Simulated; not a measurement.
# Al3Cl2: one candidate structure, part 3 of 3

Where does Al3Cl2 go from the start given, Mg3P2 type (Pn-3m, No. 224)?

DFT PBE, scalar-relativistic, plane waves, PAW. The steps go on from the part before.

### 4 The relaxation

Input file input.yaml:

```yaml
crystal:
  lattice:
    - [6.8607224686, 0.0, 0.0]
    - [0.0, 6.8607224686, 0.0]
    - [0.0, 0.0, 6.8607224686]
  atoms:
    - { symbol: Al, position: [0.0, 0.5, 0.5] }
    - { symbol: Al, position: [0.0, 0.5, 0.0] }
    - { symbol: Al, position: [0.5, 0.0, 0.5] }
    - { symbol: Al, position: [0.0, 0.0, 0.5] }
    - { symbol: Al, position: [0.5, 0.0, 0.0] }
    - { symbol: Al, position: [0.5, 0.5, 0.0] }
    - { symbol: Cl, position: [0.25, 0.25, 0.25] }
    - { symbol: Cl, position: [0.25, 0.75, 0.75] }
    - { symbol: Cl, position: [0.75, 0.75, 0.25] }
    - { symbol: Cl, position: [0.75, 0.25, 0.75] }
basis:
  ecutwfc: 420
kpoints:
  mp_grid: { grid: [6, 6, 6] }
hamiltonian:
  xc: pbe
scf:
  occupations: { method: gaussian, width: 0.1 }
output:
  forces: true
  stress: true
  eigenvalues: true
relax:
  adjacent_minimum: "off"
  f_tol: 0.01
  max_steps: 80
  cell: { stress_tol: 0.05 }
```

On the command line:

```bash
> dft run input.yaml --threads 1 --pin off --max-ram 2560MiB --backend cpu --events-out ev --progress --plain --runs-dir out
```

The program printed:

```text
Warning: RAYON_NUM_THREADS=1 ignored (pool sized by the plan → 1); use --threads N
Engine: dft, x86_64-unknown-linux-gnu
Pseudopotentials: kind: paw
Pseudopotential: Al, paw, valence charge 3, recommended cutoff 420 eV (normal), Al.paw
Pseudopotential: Cl, paw, valence charge 7, recommended cutoff 420 eV (normal), Cl.paw
Functional definition: PBE
  parameter kappa = 0.804
  parameter beta = 0.06672455060314922
  exchange = pbe_x(kappa = kappa, mu = beta*pi^2/3)
  correlation = pbe_c(beta = beta)
Crystal: 10 atoms, lattice volume = 322.931 Å³
Basis set: ecut = 420 eV, 6355 PW (Γ), exchange–correlation on 96×96×96 points (8 copies of the dense FFT grid, shifted against one another)
Bands: 33, of which v1, the nominal top of the filled ones, is band 23 counted from 1 (22 counted from 0)
Symmetry: 48 space group operations
Space group: Pn-3m (ITA 224), of the structure as read, at distance tolerance 6.9e-5 Å
k-points: 20 of 216
Non-local potential: Al, projectors of the file, l = 0: 2, l = 1: 2, l = 2: 1
Non-local potential: Cl, projectors of the file, l = 0: 2, l = 1: 2, l = 2: 2
PAW form: soft (Blöchl's): semilocal exchange-correlation on the pseudo side does not see the compensation charge
PAW one-centre angular grid: Al, 110 points (default); XC on 64 Gauss nodes
PAW one-centre angular grid: Cl, 110 points (default); XC on 64 Gauss nodes
Initial density: superposition of atomic densities (neutral atoms: chi_scale 0, normalization atom), corrected by the library's trained network
Initial wavefunctions: pseudopotential atomic-orbital guess
Functional: x = pbe(κ = 0.804, μ = 0.2195149727645171), c = pbe(β = 0.06672455060314922)
SCF iter   1: F=—  HF=-7540.613928 eV  |F-HF|=—  |Δ(HF+E_count)|=         —  Δρ=3.11e-3  dr2=8.43e-2  ethr=1.77e-3  ⟨swp⟩=7.2  Hψ=3158  notcnv=0
preconditioner: auto → LDOS  [metal: Δε(μ)=0.101 eV  Ē_g=5.783 eV  σ=0.100 eV  W_gap=0.45  n_scr=32 (ndim 8)  ℏωp=12.7 eV  f_vac=0.040  D(μ)=3.20/eV (n_scr^D=18)  β→1.0]
SCF iter   2: F=—  HF=-7540.590315 eV  |F-HF|=—  |Δ(HF+E_count)|=   2.36e-2  Δρ=1.56e-3  dr2=9.21e-3  ethr=1.83e-4  ⟨swp⟩=2.1  Hψ=1293  notcnv=0  defer=10
SCF iter   3: F=—  HF=-7540.588752 eV  |F-HF|=—  |Δ(HF+E_count)|=   1.56e-3  Δρ=3.87e-4  dr2=7.51e-4  ethr=2.00e-5  ⟨swp⟩=2.0  Hψ=1053  notcnv=0  defer=10
SCF iter   4: F=—  HF=-7540.588724 eV  |F-HF|=—  |Δ(HF+E_count)|=   2.82e-5  Δρ=6.86e-5  dr2=2.37e-5  ethr=1.63e-6  ⟨swp⟩=2.2  Hψ=1002  notcnv=0  defer=10
SCF iter   5: F=—  HF=-7540.588967 eV  |F-HF|=—  |Δ(HF+E_count)|=   2.43e-4  Δρ=1.45e-5  dr2=9.59e-7  ethr=5.15e-8  ⟨swp⟩=2.0  Hψ=998  notcnv=0  defer=10
SCF iter   6: F=-7540.588969 eV  HF=-7540.588969 eV  |F-HF|=6.55e-8  |Δ(HF+E_count)|=   1.36e-6  Δρ=2.98e-6  dr2=7.44e-8  ethr=2.17e-10  ⟨swp⟩=10.6  Hψ=3124  notcnv=0
SCF 1 converged in 6 iterations: F = -7540.588969 eV  dr2 = 7.44e-8
relax step   1: F+E_penalty+E_count = -7540.58896887 eV  Δ(F+E_penalty+E_count) = +0.000e0 eV  max|allowed force component| = 4.742e-18 eV/Å  Δτ_max = 0.0000 Å  P = +0.138 GPa  Ω = 322.931 Å³  (6 SCF iters, dr2 threshold 1.00e-7 eV, accepted)
Crystal: 10 atoms, lattice volume = 324.549 Å³
Initial density: handed on by an earlier stage of this run
Initial wavefunctions: those handed on with the density
iter 1 solved again at ethr=3.99e-7 eV; its pass at ethr=3.10e-3 eV (dr2=1.84e-4 eV) is discarded
SCF iter   1: F=—  HF=-7540.589668 eV  |F-HF|=—  |Δ(HF+E_count)|=         —  Δρ=1.44e-4  dr2=1.95e-4  ethr=3.99e-7  ⟨swp⟩=2.0  Hψ=3305  notcnv=0
preconditioner: auto → LDOS  [metal: Δε(μ)=0.063 eV  Ē_g=5.706 eV  σ=0.100 eV  W_gap=0.34  n_scr=32 (ndim 8)  ℏωp=12.7 eV  f_vac=0.040  D(μ)=3.07/eV (n_scr^D=18)  β→1.0]
SCF iter   2: F=—  HF=-7540.589615 eV  |F-HF|=—  |Δ(HF+E_count)|=   5.35e-5  Δρ=7.80e-5  dr2=2.42e-5  ethr=3.99e-7  ⟨swp⟩=2.0  Hψ=1010  notcnv=0
SCF iter   3: F=—  HF=-7540.589842 eV  |F-HF|=—  |Δ(HF+E_count)|=   2.27e-4  Δρ=1.68e-5  dr2=1.47e-6  ethr=5.27e-8  ⟨swp⟩=2.0  Hψ=1053  notcnv=0
SCF iter   4: F=-7540.589842 eV  HF=-7540.589842 eV  |F-HF|=1.05e-8  |Δ(HF+E_count)|=   9.40e-8  Δρ=2.91e-6  dr2=4.10e-8  ethr=1.03e-10  ⟨swp⟩=4.3  Hψ=2989  notcnv=0
SCF 2 converged in 4 iterations: F = -7540.589842 eV  dr2 = 4.10e-8
relax step   2: F+E_penalty+E_count = -7540.58984160 eV  Δ(F+E_penalty+E_count) = -8.727e-4 eV  max|allowed force component| = 1.018e-17 eV/Å  Δτ_max = 0.0000 Å  P = +0.051 GPa  Ω = 324.549 Å³  energy of the carried Pulay correction = -7.753e-5 eV  (4 SCF iters, dr2 threshold 4.76e-8 eV, accepted)
Crystal: 10 atoms, lattice volume = 325.494 Å³
Basis set: ecut = 420 eV, 6403 PW (Γ), exchange–correlation on 96×96×96 points (8 copies of the dense FFT grid, shifted against one another)
iter 1 solved again at ethr=1.41e-7 eV; its pass at ethr=3.10e-3 eV (dr2=6.51e-5 eV) is discarded
SCF iter   1: F=—  HF=-7540.589729 eV  |F-HF|=—  |Δ(HF+E_count)|=         —  Δρ=8.52e-5  dr2=6.88e-5  ethr=1.41e-7  ⟨swp⟩=2.0  Hψ=3292  notcnv=0
preconditioner: auto → LDOS  [metal: Δε(μ)=0.066 eV  Ē_g=5.696 eV  σ=0.100 eV  W_gap=0.36  n_scr=32 (ndim 8)  ℏωp=12.7 eV  f_vac=0.040  D(μ)=3.05/eV (n_scr^D=18)  β→1.0]
SCF iter   2: F=—  HF=-7540.589992 eV  |F-HF|=—  |Δ(HF+E_count)|=   2.63e-4  Δρ=4.66e-5  dr2=8.80e-6  ethr=1.41e-7  ⟨swp⟩=2.1  Hψ=1018  notcnv=0
SCF iter   3: F=—  HF=-7540.589984 eV  |F-HF|=—  |Δ(HF+E_count)|=   7.71e-6  Δρ=1.02e-5  dr2=5.40e-7  ethr=1.91e-8  ⟨swp⟩=2.0  Hψ=1057  notcnv=0
SCF iter   4: F=—  HF=-7540.589947 eV  |F-HF|=—  |Δ(HF+E_count)|=   3.73e-5  Δρ=1.79e-6  dr2=1.57e-8  ethr=1.17e-9  ⟨swp⟩=2.1  Hψ=996  notcnv=0
SCF iter   5: F=-7540.589947 eV  HF=-7540.589947 eV  |F-HF|=5.29e-10  |Δ(HF+E_count)|=   9.75e-9  Δρ=2.91e-7  dr2=2.15e-10  ethr=1.39e-11  ⟨swp⟩=4.3  Hψ=2098  notcnv=0
SCF 3 converged in 5 iterations: F = -7540.589947 eV  dr2 = 2.15e-10
relax step   3: F+E_penalty+E_count = -7540.58994655 eV  Δ(F+E_penalty+E_count) = -1.050e-4 eV  max|allowed force component| = 1.018e-17 eV/Å  Δτ_max = 0.0000 Å  P = +0.000 GPa  Ω = 325.494 Å³  energy of the carried Pulay correction = -1.226e-4 eV  (5 SCF iters, dr2 threshold 6.40e-9 eV, accepted)
Initial wavefunctions: pseudopotential atomic-orbital guess (no wavefunctions were taken with the density)
iter 1 solved again at ethr=5.25e-7 eV; its pass at ethr=3.10e-3 eV (dr2=2.42e-4 eV) is discarded
SCF iter   1: F=—  HF=-7540.589818 eV  |F-HF|=—  |Δ(HF+E_count)|=         —  Δρ=3.83e-6  dr2=3.55e-9  ethr=5.25e-7  ⟨swp⟩=3.4  Hψ=4836  notcnv=0
eigensolver tolerance schedule: the retry pair's looser diagonalisation over-reported the residual by 67996.87 of it (diagonalisation noise at an unbounded share of the residual, at the tolerance the schedule requests for it); recorded, not acted on — ethr = c·dr2/N_el stays at c = 1.0e-1
preconditioner: auto → LDOS  [metal: Δε(μ)=0.067 eV  Ē_g=5.694 eV  σ=0.100 eV  W_gap=0.36  n_scr=32 (ndim 8)  ℏωp=12.7 eV  f_vac=0.040  D(μ)=3.05/eV (n_scr^D=18)  β→1.0]
SCF iter   2: F=—  HF=-7540.590068 eV  |F-HF|=—  |Δ(HF+E_count)|=   2.50e-4  Δρ=1.07e-6  dr2=3.43e-9  ethr=7.73e-12  ⟨swp⟩=3.4  Hψ=1635  notcnv=0
SCF iter   3: F=—  HF=-7540.590068 eV  |F-HF|=—  |Δ(HF+E_count)|=   1.06e-8  Δρ=4.01e-7  dr2=1.75e-10  ethr=7.46e-12  ⟨swp⟩=3.0  Hψ=1258  notcnv=0
SCF iter   4: F=-7540.590068 eV  HF=-7540.590068 eV  |F-HF|=9.46e-11  |Δ(HF+E_count)|=   1.13e-8  Δρ=4.59e-8  dr2=5.82e-12  ethr=1.00e-12  ⟨swp⟩=6.4  Hψ=2659  notcnv=0
SCF 4 converged in 4 iterations: F = -7540.590068 eV  dr2 = 5.82e-12
relax step   4: F+E_penalty+E_count = -7540.59006793 eV  Δ(F+E_penalty+E_count) = -1.214e-4 eV  max|allowed force component| = 9.368e-18 eV/Å  Δτ_max = 0.0000 Å  P = +0.001 GPa  Ω = 325.494 Å³  stress off target by 1.07e-3 GPa  SCF on the basis re-selected at this cell (its energy is not comparable with the rows above)  (4 SCF iters)
basis re-selected at this cell: Δ(F+E_penalty+E_count) = -1.214e-4 eV, ΔP = +0.001 GPa vs the last step (what re-selecting the basis moved, of the pressure what is left beyond the Pulay correction that the steps carried, after the strain that the cell walked since its last selection, with what the two solves' SCF thresholds leave and, on support functions, any second-order correction that the steps lacked; it is no measure of the basis error at this ecutwfc). This SCF's stress stands 1.07e-3 GPa from its target on what of the cell is left free (relax.cell.stress_tol is 5.00e-2 GPa) and its largest allowed force component is 9.37e-18 eV/Å (relax.f_tol is 1.00e-2 eV/Å): within both
SCF converged after 4 iterations
Free energy (F): -7540.590068 eV
Harris-Foulkes:  -7540.590068 eV  (|F-HF|=9.46e-11)
Internal energy: -7540.574831 eV  (E = F + TS)
E sigma→0 (E₀):  -7540.582449 eV
Entropy (-TS):   -0.015237 eV (-1.524 meV/atom)
Fermi energy:    3.053513 eV
--- Per-component energies (eV) ---
  E_band       = -153.317390
  E_kinetic    = 744.103803
  E_local      = -1459.621751  (includes V_loc(G=0)·N_el)
  E_nonlocal   = 186.296529
  E_hartree    = 509.542953
  E_xc         = -648.695094
  E_vxc        = -636.727605  (∫ρ·V_xc dr)
  E_paw        = -5437.735095  (= ΣΔE_a)
  E_vpaw       = -6.454697  (= ΣTr[D̂ρ^β])
  E_aug_tail   = 0.000355  (compensation charges beyond the density's cutoff)
  E_ewald      = -1434.466529
  E_smearing   = -0.015237  (= −TS)
  E_closure    = -0.000000  (closes the sum)
  Σ components = -7540.590068   (vs F -7540.590068, Δ=0.00e0)
--- Forces (eV/Å), atoms counted from 1 ---
  atom   1  Al     0.00000000    -0.00000000    -0.00000000
  atom   2  Al     0.00000000    -0.00000000     0.00000000
  atom   3  Al    -0.00000000     0.00000000     0.00000000
  atom   4  Al    -0.00000000    -0.00000000     0.00000000
  atom   5  Al     0.00000000    -0.00000000     0.00000000
  atom   6  Al     0.00000000     0.00000000    -0.00000000
  atom   7  Cl     0.00000000     0.00000000     0.00000000
  atom   8  Cl     0.00000000    -0.00000000     0.00000000
  atom   9  Cl    -0.00000000     0.00000000     0.00000000
  atom  10  Cl     0.00000000    -0.00000000     0.00000000
  max |Σ_I F_I| component: 5.20e-18 eV/Å
--- Stress (GPa, compression-positive) ---
        0.001073      -0.000000       0.000000
       -0.000000       0.001073       0.000000
        0.000000       0.000000       0.001073
  P = ⅓ Tr σ = 0.0011 GPa (0.011 kbar)
--- Band table (eV; the first three rows and the last of 20) ---
  k-point 0: bands = ["-13.3841", "-13.2675", "-13.2675", "-13.2675", "-4.0180", "-4.0180", "-2.4434", "-2.4434", "-2.4434", "-2.3511", "-2.2860", "-2.0118", "-2.0118", "-2.0118", "-1.4157", "-1.4157", "-1.4157", "-0.1627", "-0.1627", "1.8462", "1.8462", "1.8462", "1.9514", "1.9514", "2.2364", "4.4690", "4.4690", "4.4690", "4.6391", "4.6391", "4.6391", "6.0232", "6.0232"]
  k-point 1: bands = ["-13.3764", "-13.2754", "-13.2675", "-13.2675", "-3.9641", "-3.9505", "-2.7256", "-2.6361", "-2.4323", "-2.4323", "-2.2589", "-2.0331", "-2.0331", "-1.7861", "-1.4313", "-1.4313", "-1.2881", "-0.0084", "0.0824", "1.2678", "1.8660", "1.9026", "2.0022", "2.0022", "2.6725", "4.3822", "4.3822", "4.4909", "4.4909", "4.6655", "4.7368", "5.6691", "5.9197"]
  k-point 2: bands = ["-13.3552", "-13.2970", "-13.2673", "-13.2673", "-3.8028", "-3.7518", "-3.1716", "-3.0352", "-2.4083", "-2.4083", "-2.1767", "-2.0753", "-2.0753", "-1.8744", "-1.4631", "-1.4631", "-0.7433", "0.3762", "0.5960", "0.6154", "1.4342", "1.6053", "2.4352", "2.4352", "3.4123", "3.7706", "3.7706", "4.5373", "4.5373", "5.0458", "5.0719", "5.0972", "5.7591"]
  k-point 19: bands = ["-13.3025", "-13.3025", "-13.3025", "-13.2761", "-3.8674", "-3.8674", "-3.8674", "-2.1277", "-2.0622", "-2.0622", "-2.0622", "-1.9960", "-1.9960", "-1.4065", "-1.4065", "-1.4065", "-1.1772", "-1.1772", "-1.1772", "1.9616", "1.9616", "1.9616", "3.6726", "3.6726", "3.6726", "3.9540", "4.2417", "4.4199", "4.4199", "5.2774", "5.2774", "5.2774", "5.4541"]
--- Relaxed structure (3 steps of the walk, 3 accepted, 1 SCFs on fresh bases) ---
  F+E_penalty+E_count = -7540.59006793 eV   max|allowed force component| = 9.368e-18 eV/Å   (the final SCF, on the basis selected at the relaxed cell)
  cell:  # Å, volume = 325.4941 Å³
    - [6.878826735646017, 3.972230510298674e-34, 3.209883240645393e-35]
    - [4.293218834363213e-34, 6.878826735646017, 1.6049416203226965e-35]
    - [3.209883240645393e-35, 0.0, 6.878826735646017]
  atoms:
    - { symbol: Al, position: [3.214735587100483e-36, 0.4999999999999999, 0.4999999999999999] }
    - { symbol: Al, position: [3.2147355871004857e-36, 0.4999999999999999, -1.8458686429627574e-37] }
    - { symbol: Al, position: [0.4999999999999999, 3.296977259311691e-36, 0.4999999999999999] }
    - { symbol: Al, position: [-9.633241205006623e-36, 4.0280143456335794e-36, 0.4999999999999999] }
    - { symbol: Al, position: [0.4999999999999999, -1.8926550164873577e-35, -2.2314907059975507e-36] }
    - { symbol: Al, position: [0.4999999999999999, 0.4999999999999999, -2.5239055405263034e-36] }
    - { symbol: Cl, position: [0.24999999999999994, 0.24999999999999994, 0.24999999999999994] }
    - { symbol: Cl, position: [0.24999999999999994, 0.7499999999999998, 0.7499999999999998] }
    - { symbol: Cl, position: [0.7499999999999998, 0.7499999999999998, 0.24999999999999994] }
    - { symbol: Cl, position: [0.7499999999999998, 0.24999999999999994, 0.7499999999999998] }
```

Wall time 71 s (1 thread of Intel Xeon Platinum 8259CL at 2.50GHz (Skylake/Cascade Lake), shared host); peak memory 0.58 GiB.

The steps of the relaxation:

| step | energy from step 1 (eV/cell) | largest force component (eV/Å) | pressure (GPa) | volume (Å³) |
| --- | --- | --- | --- | --- |
| 1 | 0.0000 | 0.0000 | 0.14 | 322.93 |
| 2 | -0.0009 | 0.0000 | 0.05 | 324.55 |
| 3 | -0.0010 | 0.0000 | 0.00 | 325.49 |
| 4 | -0.0011 | 0.0000 | 0.00 | 325.49 |

Step 1 is the start. Step 4 repeats the geometry before it on a plane-wave basis chosen anew for that cell, so its energy need not be comparable with the rows above.

|  | before | after | change |
| --- | --- | --- | --- |
| a (Å) | 6.861 | 6.879 | +0.3 % |
| b (Å) | 6.861 | 6.879 | +0.3 % |
| c (Å) | 6.861 | 6.879 | +0.3 % |
| volume (Å³/atom) | 32.29 | 32.55 | +0.8 % |
| shortest distance (Å) | 2.971 | 2.979 | +0.3 % |
| space group (0.01 Å) | Pn-3m | Pn-3m | same |

The run keeps the 48 symmetry operations of the start, so it could not have lowered the symmetry.

### 5 Changing settings: chi_scale 0.1, scf.algorithm density_mixing

Edit input.yaml of step 4 so:

```diff
@@ -2,5 +2,5 @@
   lattice:
-    - [6.8607224686, 0.0, 0.0]
-    - [0.0, 6.8607224686, 0.0]
-    - [0.0, 0.0, 6.8607224686]
+    - [6.8788267356, 0.0, 0.0]
+    - [0.0, 6.8788267356, 0.0]
+    - [0.0, 0.0, 6.8788267356]
   atoms:
@@ -24,10 +24,7 @@
   occupations: { method: gaussian, width: 0.1 }
+  initial_density: { chi_scale: 0.1 }
+  algorithm: density_mixing
 output:
   forces: true
+  eigenvalues: true
   stress: true
-  eigenvalues: true
-relax:
-  adjacent_minimum: "off"
-  f_tol: 0.01
-  max_steps: 80
-  cell: { stress_tol: 0.05 }
```

On the command line:

```bash
> dft run input.yaml --threads 1 --pin off --max-ram 2560MiB --backend cpu --events-out ev --progress --plain --runs-dir out
```

The program printed, cut to the lines that bear on the results:

```text
Warning: RAYON_NUM_THREADS=1 ignored (pool sized by the plan → 1); use --threads N
[...]
[... 4 set-up lines as earlier in the session ...]
[...]
Crystal: 10 atoms, lattice volume = 325.494 Å³
[...]
  atom   5  Al     0.00000000     0.00000000     0.00000000
  atom   6  Al     0.00000000     0.00000000    -0.00000000
  atom   7  Cl     0.00000000    -0.00000000    -0.00000000
  atom   8  Cl     0.00000000    -0.00000000     0.00000000
[...]
--- Stress (GPa, compression-positive) ---
        0.001046      -0.000000       0.000000
       -0.000000       0.001046       0.000000
        0.000000       0.000000       0.001046
  P = ⅓ Tr σ = 0.0010 GPa (0.010 kbar)
--- Band table (eV; the first three rows and the last of 20) ---
[...]
```

Wall time 21 s (1 thread of Intel Xeon Platinum 8259CL at 2.50GHz (Skylake/Cascade Lake), shared host); peak memory 0.57 GiB.

```
    run     ending  energy change  pressure (GPa)  gap (eV)  force (eV/Å)  cycles  time
 step 4  converged              0             0.0      0.00          0.00       -  71 s
variant  converged   0.0 meV/atom             0.0      0.00          0.00       7  21 s
```

The changed start and solver doesn't alter the result here (within 0.5 meV/atom).

### 6 Results

The summary covers parts 1 to 3. Changes of volume or cell count from the first structure of part 1.

Formation energies count from the elements, computed with the same settings in runs not shown here.

| quantity | value |
| --- | --- |
| cell | a = 6.879 Å, b = 6.879 Å, c = 6.879 Å, α = 90.00°, β = 90.00°, γ = 90.00° |
| space group | Pn-3m (No. 224) |
| volume | 32.55 Å³/atom |
| gap on the mesh | none (metal) |
| formation energy from the elements | +0.222 eV/atom |

In words: The space group stayed Pn-3m, and from the first guess the volume went from 22.23 to 32.55 Å³/atom. The formation energy of +0.22 eV/atom is positive, so the elements lie lower than this structure; another structure of the compound can lie lower. Spin polarisation is off in the runs that give these values; a magnetic solution could lie lower.
